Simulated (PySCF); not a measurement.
# C3H3IN2: NMR shieldings, spin-spin couplings, relativistic core levels, part 2 of 2

PySCF 2.14.0. Atoms count from 0.

### Step 7. Spin-spin couplings: PBE0/pcJ-1 I:dyall-v2z, non-relativistic

The job: settings as JSON, then the geometry in Å.

```
{"job": {"kind": "hj", "xc": "PBE0", "basis": {"default": "pcJ-1", "I": "dyall-v2z"}, "rel": "nr", "atoms": [0]}, "charge": 0, "multiplicity": 1}
I      2.649947    -0.057492     0.561795
C      0.578953     0.043923     0.434035
N     -0.147114     1.115021     0.567347
C     -1.440661     0.696184     0.404221
C     -1.482632    -0.656565     0.167973
N     -0.172088    -1.063194     0.190184
H     -2.275892     1.392205     0.464971
H     -2.303077    -1.347214    -0.009742
H      0.177711    -2.002621     0.054723
```

Level: PBE0/pcJ-1 I:dyall-v2z indirect spin-spin coupling, non-relativistic, Gaussian nuclei, gas phase.

Standard output:

```text
non-relativistic SCF
coarse grid: 41224 points
cycle   1  E = -7145.2444049035  dE = -2.439e+02  |g| = 8.526e+00  |ddm| = 3.804e+00
cycle   2  E = -7145.2516827072  dE = -7.278e-03  |g| = 2.447e+00  |ddm| = 1.571e+00
cycle   3  E = -7145.1877226869  dE =  6.396e-02  |g| = 1.432e+00  |ddm| = 1.882e+00
cycle   4  E = -7145.4228606370  dE = -2.351e-01  |g| = 6.437e-01  |ddm| = 1.409e+00
cycle   5  E = -7145.5124531869  dE = -8.959e-02  |g| = 9.876e-02  |ddm| = 5.600e-01
cycle   6  E = -7145.5138427400  dE = -1.390e-03  |g| = 3.920e-02  |ddm| = 1.142e-01
cycle   7  E = -7145.5141692647  dE = -3.265e-04  |g| = 1.168e-02  |ddm| = 3.707e-02
cycle   8  E = -7145.5141907646  dE = -2.150e-05  |g| = 3.501e-03  |ddm| = 1.052e-02
cycle   9  E = -7145.5141940927  dE = -3.328e-06  |g| = 6.202e-04  |ddm| = 4.234e-03
final grid: 85768 points
cycle  10  E = -7145.5143863894  dE =  7.084e-08  |g| = 9.810e-04  |ddm| = 1.625e-03
cycle  11  E = -7145.5143859691  dE =  4.203e-07  |g| = 1.586e-03  |ddm| = 2.317e-03
cycle  12  E = -7145.5143865865  dE = -6.174e-07  |g| = 1.588e-04  |ddm| = 1.527e-03
cycle  13  E = -7145.5143865901  dE = -3.679e-09  |g| = 7.962e-05  |ddm| = 1.791e-04
converged SCF energy = -7145.5143865901
two-component SCF
cycle   1  E = -7145.5143865901  dE = -7.146e+03  |FDS-SDF| = 7.962e-05
cycle   2  E = -7145.5143865896  dE =  4.247e-10  |FDS-SDF| = 9.405e-05
cycle   3  E = -7145.5143865911  dE = -1.496e-09  |FDS-SDF| = 9.446e-06
converged, E = -7145.5143865911

Indirect spin-spin couplings
  i        j     bonds      J/Hz   K/1e19 T2/J   anisotropy/Hz
  0 127I    1  13C    1     -199.38     -327.58       348.4
  0 127I    2  15N    2      -10.42       42.47       -54.0
  0 127I    3  13C    3       -3.27       -5.38        41.6
  0 127I    4  13C    3      -10.25      -16.85       -20.9
  0 127I    5  15N    2        4.00      -16.30       -50.5
  0 127I    6   1H    4       -1.61       -0.66         5.5
  0 127I    7   1H    4       -2.17       -0.90         7.7
  0 127I    8   1H    3       -3.01       -1.24        -7.4
```

Run time: 2.2 min. Hardware: 1 thread of Arm Neoverse V1, shared host; peak memory 1.1 GiB.

### Step 8. NMR shieldings: PBE0/pcJ-1 I:dyall-v2z, spin-free

The job, as its differences from that of step 7:

```diff
@@ -1,2 +1,2 @@
-{"job": {"kind": "hj", "xc": "PBE0", "basis": {"default": "pcJ-1", "I": "dyall-v2z"}, "rel": "nr", "atoms": [0]}, "charge": 0, "multiplicity": 1}
+{"job": {"kind": "hnmr", "xc": "PBE0", "basis": {"default": "pcJ-1", "I": "dyall-v2z"}, "rel": "sf"}, "charge": 0, "multiplicity": 1}
 I      2.649947    -0.057492     0.561795
```

Method: PBE0/pcJ-1 I:dyall-v2z GIAO NMR shielding, spin-free X2C, Gaussian nuclei, gas phase.

Standard output:

```text
spin-free SCF
coarse grid: 41224 points
cycle   1  E = -7340.7512507428  dE =  8.824e-01  |g| = 4.845e-01  |ddm| = 3.015e+00
cycle   2  E = -7340.6453031664  dE =  1.059e-01  |g| = 8.274e-01  |ddm| = 1.170e+00
cycle   3  E = -7340.7991564109  dE = -1.539e-01  |g| = 1.006e-01  |ddm| = 7.521e-01
cycle   4  E = -7340.8006481958  dE = -1.492e-03  |g| = 5.489e-02  |ddm| = 9.666e-02
cycle   5  E = -7340.8011901848  dE = -5.420e-04  |g| = 1.414e-02  |ddm| = 4.344e-02
cycle   6  E = -7340.8012323284  dE = -4.214e-05  |g| = 4.898e-03  |ddm| = 1.681e-02
cycle   7  E = -7340.8012368404  dE = -4.512e-06  |g| = 1.566e-03  |ddm| = 5.271e-03
final grid: 85768 points
cycle   8  E = -7340.8019761895  dE = -2.770e-06  |g| = 4.299e-03  |ddm| = 3.970e-03
cycle   9  E = -7340.8019726962  dE =  3.493e-06  |g| = 4.616e-03  |ddm| = 6.759e-03
cycle  10  E = -7340.8019771580  dE = -4.462e-06  |g| = 1.592e-03  |ddm| = 5.690e-03
cycle  11  E = -7340.8019777645  dE = -6.065e-07  |g| = 4.057e-04  |ddm| = 1.557e-03
cycle  12  E = -7340.8019777947  dE = -3.024e-08  |g| = 3.054e-05  |ddm| = 3.021e-04
cycle  13  E = -7340.8019777949  dE = -1.528e-10  |g| = 3.491e-06  |ddm| = 2.046e-05
converged SCF energy = -7340.8019777949
check of the scalar solution
cycle   1  E = -7340.8019777948  dE = -7.341e+03  |FDS-SDF| = 3.491e-06
cycle   2  E = -7340.8019777948  dE =  1.455e-11  |FDS-SDF| = 4.428e-06
converged, E = -7340.8019777948

Field gradients (au) and densities at the nuclei (bohr^-3)
atom        Vxx        Vyy        Vzz        centre      nuclear mean
  0 I     -6.3893    -6.6485    13.0378     245863.324     238057.218
  1 C     -0.0895    -0.1176     0.2071        125.845        125.843
  2 N      0.4507     0.4769    -0.9276        204.744        204.739
  3 C      0.0572     0.1067    -0.1639        125.851        125.849
  4 C      0.0208     0.2054    -0.2262        125.842        125.840
  5 N      0.2948     0.3519    -0.6467        204.190        204.185
  6 H     -0.1384    -0.1656     0.3040          0.471          0.471
  7 H     -0.1357    -0.1720     0.3078          0.466          0.466
  8 H     -0.1614    -0.2217     0.3831          0.461          0.461
without picture change
  0 I                           14.2064                    537990.741

Core orbital energies (eV)
atom   shell        mean    spread
  0 I  1s       -33020.992   0.000
  0 I  2s        -5126.923   0.000
  0 I  3s        -1045.624   0.000
  0 I  4s         -187.989   0.000
  0 I  5s          -19.908   0.000
  0 I  2p        -4603.469   0.058
  0 I  3p         -874.484   0.167
  0 I  4p         -133.611   0.427
  0 I  3d         -616.559   0.160
  0 I  4d          -53.314   0.526

Shielding tensors (ppm)
atom      isotropic    diamagn.    paramagn.     s11        s22        s33       span
  0 I      3478.77     5558.57    -2079.80    2263.81    2600.52    5571.98    3308.16
  1 C        53.90      252.68     -198.78     -16.09      72.24     105.55     121.64
  2 N       -53.52      328.71     -382.23    -250.38    -128.15     217.97     468.35
  3 C        46.02      256.32     -210.31     -30.59      40.29     128.35     158.94
  4 C        60.26      254.81     -194.55     -18.91      57.04     142.66     161.57
  5 N        69.53      328.34     -258.81     -45.26     115.36     138.50     183.76
  6 H        24.07       29.45       -5.38      21.15      24.75      26.30       5.15
  7 H        24.24       29.13       -4.88      21.86      23.96      26.91       5.05
  8 H        23.46       31.36       -7.91      16.92      24.77      28.67      11.75
```

Run time: 65 s. Hardware: 1 thread of Arm Neoverse V1, shared host; peak memory 1.3 GiB.

### Step 9. Spin-spin couplings: PBE0/pcJ-1 I:dyall-v2z, spin-free

The job, as its differences from that of step 8:

```diff
@@ -1,2 +1,2 @@
-{"job": {"kind": "hnmr", "xc": "PBE0", "basis": {"default": "pcJ-1", "I": "dyall-v2z"}, "rel": "sf"}, "charge": 0, "multiplicity": 1}
+{"job": {"kind": "hj", "xc": "PBE0", "basis": {"default": "pcJ-1", "I": "dyall-v2z"}, "rel": "sf", "atoms": [0]}, "charge": 0, "multiplicity": 1}
 I      2.649947    -0.057492     0.561795
```

Method: PBE0/pcJ-1 I:dyall-v2z indirect spin-spin coupling, X2C without spin-orbit coupling, Gaussian nuclei, gas phase.

Standard output:

```text
spin-free SCF
coarse grid: 41224 points
cycle   1  E = -7340.7512507428  dE =  8.824e-01  |g| = 4.845e-01  |ddm| = 3.015e+00
cycle   2  E = -7340.6453031664  dE =  1.059e-01  |g| = 8.274e-01  |ddm| = 1.170e+00
cycle   3  E = -7340.7991564109  dE = -1.539e-01  |g| = 1.006e-01  |ddm| = 7.521e-01
cycle   4  E = -7340.8006481958  dE = -1.492e-03  |g| = 5.489e-02  |ddm| = 9.666e-02
cycle   5  E = -7340.8011901848  dE = -5.420e-04  |g| = 1.414e-02  |ddm| = 4.344e-02
cycle   6  E = -7340.8012323284  dE = -4.214e-05  |g| = 4.898e-03  |ddm| = 1.681e-02
cycle   7  E = -7340.8012368404  dE = -4.512e-06  |g| = 1.566e-03  |ddm| = 5.271e-03
final grid: 85768 points
cycle   8  E = -7340.8019761895  dE = -2.770e-06  |g| = 4.299e-03  |ddm| = 3.970e-03
cycle   9  E = -7340.8019726962  dE =  3.493e-06  |g| = 4.616e-03  |ddm| = 6.759e-03
cycle  10  E = -7340.8019771580  dE = -4.462e-06  |g| = 1.592e-03  |ddm| = 5.690e-03
cycle  11  E = -7340.8019777645  dE = -6.065e-07  |g| = 4.057e-04  |ddm| = 1.557e-03
cycle  12  E = -7340.8019777947  dE = -3.024e-08  |g| = 3.054e-05  |ddm| = 3.021e-04
cycle  13  E = -7340.8019777949  dE = -1.528e-10  |g| = 3.491e-06  |ddm| = 2.046e-05
converged SCF energy = -7340.8019777949
two-component SCF
cycle   1  E = -7340.8019777956  dE = -7.341e+03  |FDS-SDF| = 3.491e-06
cycle   2  E = -7340.8019777956  dE =  2.728e-12  |FDS-SDF| = 4.428e-06
converged, E = -7340.8019777956

Indirect spin-spin couplings
  i        j     bonds      J/Hz   K/1e19 T2/J   anisotropy/Hz
  0 127I    1  13C    1     -327.44     -538.00       393.9
  0 127I    2  15N    2       -4.96       20.23       -64.2
  0 127I    3  13C    3      -10.41      -17.10        49.2
  0 127I    4  13C    3      -14.49      -23.81       -24.6
  0 127I    5  15N    2       11.57      -47.16       -58.9
  0 127I    6   1H    4       -2.46       -1.02         6.2
  0 127I    7   1H    4       -3.40       -1.40         8.9
  0 127I    8   1H    3       -3.78       -1.56       -10.5
```

Wall time 2.6 min (1 thread of Arm Neoverse V1, shared host); peak memory 1.2 GiB.

### Step 10. Shieldings side by side

```csv
run,I0,C1,C3,N2,N5,C4,H6,time
"step 3, PBE0/pcJ-1 I:dyall-v2z, spin–orbit",4829.4,107.1,47.7,-53.0,69.6,60.9,24.2,3.8 min
"step 6, PBE0/pcJ-1 I:dyall-v2z, non-relativistic",3576.1,57.5,45.6,-55.0,68.6,60.0,24.1,60 s
"step 8, PBE0/pcJ-1 I:dyall-v2z, spin-free",3478.8,53.9,46.0,-53.5,69.5,60.3,24.1,65 s
```

### Step 11. Results

The summary covers parts 1 to 2.

| quantity | value |
| --- | --- |
| point group | Cs |
| rotational constants (main isotopes) | 9.43, 1.01, 0.92 GHz |
| energy from spin-orbit coupling (step 3, PBE0/pcJ-1 I:dyall-v2z, spin–orbit) | -1.2352 Eh |
| shieldings (step 3, PBE0/pcJ-1 I:dyall-v2z, spin–orbit) | I0 4829.4, C1 107.1, N2 -53.0, C3 47.7, C4 60.9, N5 69.6 ppm |
| energy from spin-orbit coupling (step 4, PBE0/pcJ-1 I:dyall-v2z, spin–orbit) | -1.2352 Eh |
| largest reduced coupling (step 4, PBE0/pcJ-1 I:dyall-v2z, spin–orbit) | I0–C1: J = -257.7 Hz, K = -423·10¹⁹ T²/J |
| I0 3d5/2 binding energy (step 5, PBE0/pcJ-1 I:dyall-v2z, spin–orbit) | 624.2 eV, 3d3/2 636.0 eV |
| I0 4d5/2 binding energy (step 5, PBE0/pcJ-1 I:dyall-v2z, spin–orbit) | 56.7 eV, 4d3/2 58.4 eV |
| energy from spin-orbit coupling (step 5, PBE0/pcJ-1 I:dyall-v2z, spin–orbit) | -1.2352 Eh |
| shieldings (step 6, PBE0/pcJ-1 I:dyall-v2z, non-relativistic) | I0 3576.1, C1 57.5, N2 -55.0, C3 45.6, C4 60.0, N5 68.6 ppm |
| largest reduced coupling (step 7, PBE0/pcJ-1 I:dyall-v2z, non-relativistic) | I0–C1: J = -199.4 Hz, K = -328·10¹⁹ T²/J |
| shieldings (step 8, PBE0/pcJ-1 I:dyall-v2z, spin-free) | I0 3478.8, C1 53.9, N2 -53.5, C3 46.0, C4 60.3, N5 69.5 ppm |
| largest reduced coupling (step 9, PBE0/pcJ-1 I:dyall-v2z, spin-free) | I0–C1: J = -327.4 Hz, K = -538·10¹⁹ T²/J |

**Reading.** Relaxing lowered the energy by 0.137 eV in 6 steps; the close pair that moved most is N2–C3, from 1.307 to 1.369 Å. In step 3, I0 has the widest tensor, 2456 ppm. Couplings to heavy atoms from non-relativistic runs lack large relativistic terms. I0 moves most between the runs, by 1351 ppm; the labels say what changes from run to run.
